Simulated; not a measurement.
# TeW2S3: one candidate of a structure search, part 3 of 3

Aim: relax a trial structure of TeW2S3 and see where it ends.

DFT PBE, scalar-relativistic, plane waves, PAW. The steps go on from the part before.

**5. Changing settings: xc_grid 2, hubbard.sites [{species: W, l: d, u_eff: 8.0}], hubbard.double_counting fll**

The input, input.yaml:

```yaml
crystal:
  lattice:
    - [3.7037677765, 2.1383713228, 3.1983992176]
    - [-3.7037677765, 2.1383713228, 3.1983992176]
    - [0.0, -4.2767426456, 3.1983992176]
  atoms:
    - { symbol: Te, position: [0.5, 0.5, 0.5] }
    - { symbol: W, position: [0.7660797146, 0.7660797146, 0.7660797146] }
    - { symbol: W, position: [0.2339202854, 0.2339202854, 0.2339202854] }
    - { symbol: S, position: [0.0, 0.5, 0.0] }
    - { symbol: S, position: [0.0, 0.0, 0.5] }
    - { symbol: S, position: [0.5, 0.0, 0.0] }
basis:
  ecutwfc: 420
  xc_grid: 2
kpoints:
  mp_grid: { grid: [6, 6, 6] }
hamiltonian:
  xc: pbe
  hubbard: { sites: [{ species: W, l: d, u_eff: 8.0 }], double_counting: fll }
scf:
  occupations: { method: gaussian, width: 0.1 }
output:
  forces: true
  eigenvalues: true
  stress: true
```

Launch:

```sh
$ dft run input.yaml --threads 1 --pin off --max-ram 2560MiB --backend cpu --events-out ev --progress --plain --runs-dir out
```

The program printed, shortened:

```text
Warning: RAYON_NUM_THREADS=1 ignored (pool sized by the plan → 1); use --threads N
Te: projections on atomic orbitals take those of the free atom [Kr] 4d10 5s2 5p4, of charge +0.00 (hamiltonian.pseudopotentials.projection_atoms); the dataset's partial waves leave at most 7.8e-6 of an orbital's norm unspanned inside its sphere
[...]
  atom   3  W      0.00000000     0.00000000     0.43576307
  atom   4  S      0.00000000     0.00000000    -0.00000000
  atom   5  S      0.00000000     0.00000000     0.00000000
  atom   6  S     -0.00000000     0.00000000    -0.00000000
[...]
--- Stress (GPa, compression-positive) ---
        8.187304      -0.000000       0.000000
       -0.000000       8.187304      -0.000000
       -0.000000      -0.000000       7.148075
  P = ⅓ Tr σ = 7.8409 GPa (78.409 kbar)
--- Band table (eV; the first three rows and the last of 32) ---
[...]
Occupation matrices written to <dir>
```

Wall time 43 s (1 thread of AMD EPYC (Zen 3), shared host); peak memory 0.6 GiB.

| run | ending | energy change | pressure (GPa) | gap (eV) | force (eV/Å) | cycles | time |
| --- | --- | --- | --- | --- | --- | --- | --- |
| step 4 | converged | 0 | 0.0 | 0.00 | 0.00 | - | 2 min |
| variant | converged | +3.05 eV/atom (U changed: no physical gain or loss) | 7.8 | 0.00 | 0.44 | 13 | 43 s |

Changing the Hubbard U moves the energy by +3.05 eV/atom, and the pressure goes from 0.0 to 7.8 GPa and the largest force goes from 0.00 to 0.44 eV/Å. The U term adds an energy of its own, so the shift says nothing about which run is better.

**6. Summary of results**

What follows sums up all 3 parts. Changes of volume or cell count from the first structure of part 1.

```
                              quantity                                                                       value
symmetry at the end (tolerance 0.05 Å)                                                  space group R-3m (No. 166)
                     conventional cell  a = 7.408 Å, b = 7.408 Å, c = 9.595 Å, α = 90.00°, β = 90.00°, γ = 120.00°
                                volume                                                               25.33 Å³/atom
              energy over the elements                                                               +0.18 eV/atom
                       gap on the mesh                                                                none (metal)
```

**Reading.** The symmetry goes from space group R3m (No. 160) to space group R-3m (No. 166), and the volume per atom grows by 13.9 % from the first guess. With a positive formation energy it can't be a ground state. No finished test with a distortion of lower symmetry is shown, so the end may be a saddle point. The runs treat Te, W without spin-orbit coupling. Where forces pass 15 eV/Å atoms stand far too close, the PAW spheres overlap strongly and those numbers are rough. Other magnetic orders were not searched.
